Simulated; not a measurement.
C3H7BO, SMILES BOC=CC: vertical energies of changing the electron count, run with the DFT code, driven from Python.

`ip.py`:
```python
import logging
import sys

import dft as az

logging.basicConfig(stream=sys.stdout, format='%(name)s: %(message)s')
log = logging.getLogger('run')
log.setLevel(logging.INFO)


def single_point(molecule, charge=0, unpaired=0):
    calc = molecule.calculation().basis(gaussian='def2-SVPD').functional('r2scan0')
    if charge:
        calc = calc.charge(charge)
    if unpaired:
        calc = calc.spin('collinear', total=unpaired)
    report = calc.run(threads=1, pin='off').report
    if report['published_state_doubts']:
        print('  doubts:', report['published_state_doubts'])
    return report['free_energy_ev']

c3h7bo = (
    az.Crystal.molecule()
    .atom('B', (-2.2076, 1.5637, 0.396))
    .atom('O', (-1.0076, 1.2221, -0.3195))
    .atom('C', (-0.2803, 0.1249, 0.0644))
    .atom('C', (0.9415, -0.1731, -0.5837))
    .atom('C', (1.704, -1.365, -0.1991))
    .atom('H', (-2.8696, 2.5648, 0.0166))
    .atom('H', (-2.6196, 0.9844, 1.3118))
    .atom('H', (-0.5246, -0.4671, 0.9139))
    .atom('H', (1.1834, 0.4418, -1.3781))
    .atom('H', (2.0614, -1.231, 0.8862))
    .atom('H', (2.5714, -1.4374, -0.8329))
    .atom('H', (1.1245, -2.2832, -0.2417))
)

parent = single_point(c3h7bo, 0, 0)
cation = single_point(c3h7bo, 1, 1)
log.info(f'E(N)   = {parent:.5f} eV')
log.info(f'E(N-1) = {cation:.5f} eV  (1 unpaired)')
log.info(f'vertical ionisation energy {cation - parent:.3f} eV')
anion = single_point(c3h7bo, -1, 1)
log.info(f'E(N+1) = {anion:.5f} eV  (1 unpaired)')
log.info(f'vertical electron affinity {parent - anion:.3f} eV' + ('' if anion < parent else ' (unbound in this basis)'))
log.info(f'fundamental gap IP - EA = {cation + anion - 2 * parent:.3f} eV')
```

What does it cost to change the electron count at this fixed geometry?

At this unrelaxed geometry removing an electron costs 8.52 eV and an added one is unbound in this basis (by 0.55 eV).

The output:

Running `python ip.py` prints:
```text
run: E(N)   = -5939.36803 eV
run: E(N-1) = -5930.84329 eV  (1 unpaired)
run: vertical ionisation energy 8.525 eV
run: E(N+1) = -5938.81730 eV  (1 unpaired)
run: vertical electron affinity -0.551 eV (unbound in this basis)
run: fundamental gap IP - EA = 9.075 eV
```

Notes:
- Total energies depend on the basis set; only differences at equal settings carry meaning.
- The geometry is a force-field or estimated start, not a minimum of this method, and the basis set is short of its limit. All parts are taken at fixed geometry, without zero-point energy. At an unrelaxed start these energies can be a whole eV from those at the minimum, and a small affinity can change sign.
- A negative electron affinity means that the anion is unbound here; its size hangs on the basis and tends to about zero as the basis grows, and so does its part in any gap built on it.
- The whole script took 42 s on 1 thread of Intel(R) Xeon(R) Processor @ 2.30GHz, with other jobs on the host, peak memory 0.56 GiB.
